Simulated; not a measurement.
**Be in 2s2 3d2: an all-electron calculation**

Wanted: eigenvalues, radial structure and energy terms of neutral beryllium.

The numbers are computed with a radial shooting solver on a logarithmic mesh, Libxc functionals (non-relativistic Kohn-Sham, Wu-Cohen GGA, spin-polarised, spherical densities, point nucleus; open shells are filled with parallel spins first), except any that are marked as measured or tabulated.

### Step 1. What is computed

| Property | Result |
| --- | --- |
| element | beryllium (Z = 4) |
| charge | 0 |
| electrons | 4 |
| configuration | 2s2 3d2 |

The outer shells:

Be
```
2s [↑↓]
3d [↑ ][↑ ][  ][  ][  ]
```

In the logs a row gives level, spin channel, occupation and eigenvalue; Etot, Ekin, Encl (electron-nucleus), Eh (Hartree) and Exc are energies, all in hartree; err is the last residual, it the number of iterations.

### Step 2. The run

Input:

```text
Z 4
configuration 2s2 3d2
relativity non-relativistic
functional wc,pbe
spin polarised
nucleus point
```

The run is started by

```sh
$ python run_ks.py task.json out
```

The same process makes all the runs of this session.

The program printed:

```text
2s      1   1.0000          -0.85358416
3d      1   2.0000          -0.04587787
2s      2   1.0000          -0.84114771
3d      2   0.0000           0.00150650
Etot -3.8469766360587454
Ekin 3.802180125967352
Encl -9.100652901039005
Eh 2.3152301295544313
Exc -0.8637339905415233
err 1.7445214172577912e-09
it 15
```

Residual by iteration: 6.1e-01, 4.3e-01, 8.7e-02, 3.6e-02, 7.3e-03, 7.5e-04, 2.4e-04, 4.6e-05, 2.0e-05, 2.0e-06, 3.4e-07, 3.1e-08, 1.5e-08, 1.7e-09, 1.7e-09.

### Step 3. Radial structure

From the orbitals of this run (lengths in bohr):

```
  level  occupation  energy (eV)    <r>  outermost maximum (interpolated)  90 % within  nodes
  2s up           1      -23.227  1.624                              1.37         2.50      1
2s down           1      -22.889  1.606                              1.36         2.47      1
  3d up           2       -1.248  5.600                              4.61         8.86      0
```

Radial density 4πr²ρ:

```
r (bohr)  4πr²ρ (e/bohr)
  0.0125        0.007679
  0.0178         0.01486
  0.0254         0.02824
  0.0358         0.05151
  0.0509         0.09161
  0.0724          0.1537
   0.103          0.2362
   0.145          0.3148
   0.206          0.3369
   0.293          0.2333
   0.417         0.04406
   0.589         0.05898
   0.837          0.6166
    1.19           1.346
    1.69           1.280
    2.39          0.6463
    3.39          0.3621
    4.83          0.3524
    6.86          0.2362
    9.68         0.06846
    13.8        0.008009
    19.6       0.0002681
```

Electron localisation function: r (bohr), ELF and a bar.

```
   0.0125  1.00 ##############################
   0.0178  1.00 ##############################
   0.0254  1.00 ##############################
   0.0358  1.00 ##############################
   0.0509  1.00 ##############################
   0.0724  1.00 ##############################
    0.103  1.00 ##############################
    0.145  1.00 ##############################
    0.206  1.00 ##############################
    0.293  1.00 ##############################
    0.417  0.03 #
    0.589  0.03 #
    0.837  0.99 ##############################
     1.19  0.99 ##############################
     1.69  0.89 ###########################
     2.39  0.20 ######
     3.39  0.07 ##
     4.83  0.13 ####
     6.86  0.13 ####
     9.68  0.04 #
     13.8  0.00 
     19.6  0.00
```

Radial Coulomb (F) and exchange (G) integrals, eV:

```
integral  shells   value
      F0  3d, 3d   4.412
      F2  3d, 3d   2.150
      F4  3d, 3d   1.363
      F0  3d, 2s   5.923
      G2  3d, 2s   0.747
      F0  2s, 2s  15.158
```

X-ray form factor f at sin θ/λ (1/Å): 0.05: 2.92, 0.15: 1.18, 0.25: 0.47, 0.4: 0.00, 0.6: 0.00, 1: 0.07, 1.5: 0.04.

### Step 4. Results

| quantity | value |
| --- | --- |
| total energy | -3.84698 hartree |
| exchange-correlation share of it | 22.45 % |
| −T/E | 0.9884 |
| highest occupied level | 3d up, -1.248 eV |
| most extended occupied level | 3d up, <r> = 5.60 bohr |
| radius at density 0.001 e/bohr³ | 5.21 bohr |
| maxima of the radial density | 3 |

**Reading.** The radial density shows 3 maxima for 2 occupied principal shells. This is not the tabulated ground configuration, so its levels and sizes aren't those of the ground state, and no measured value stands beside it.

The run behind this took 0.09 s on one thread (processor not recorded).
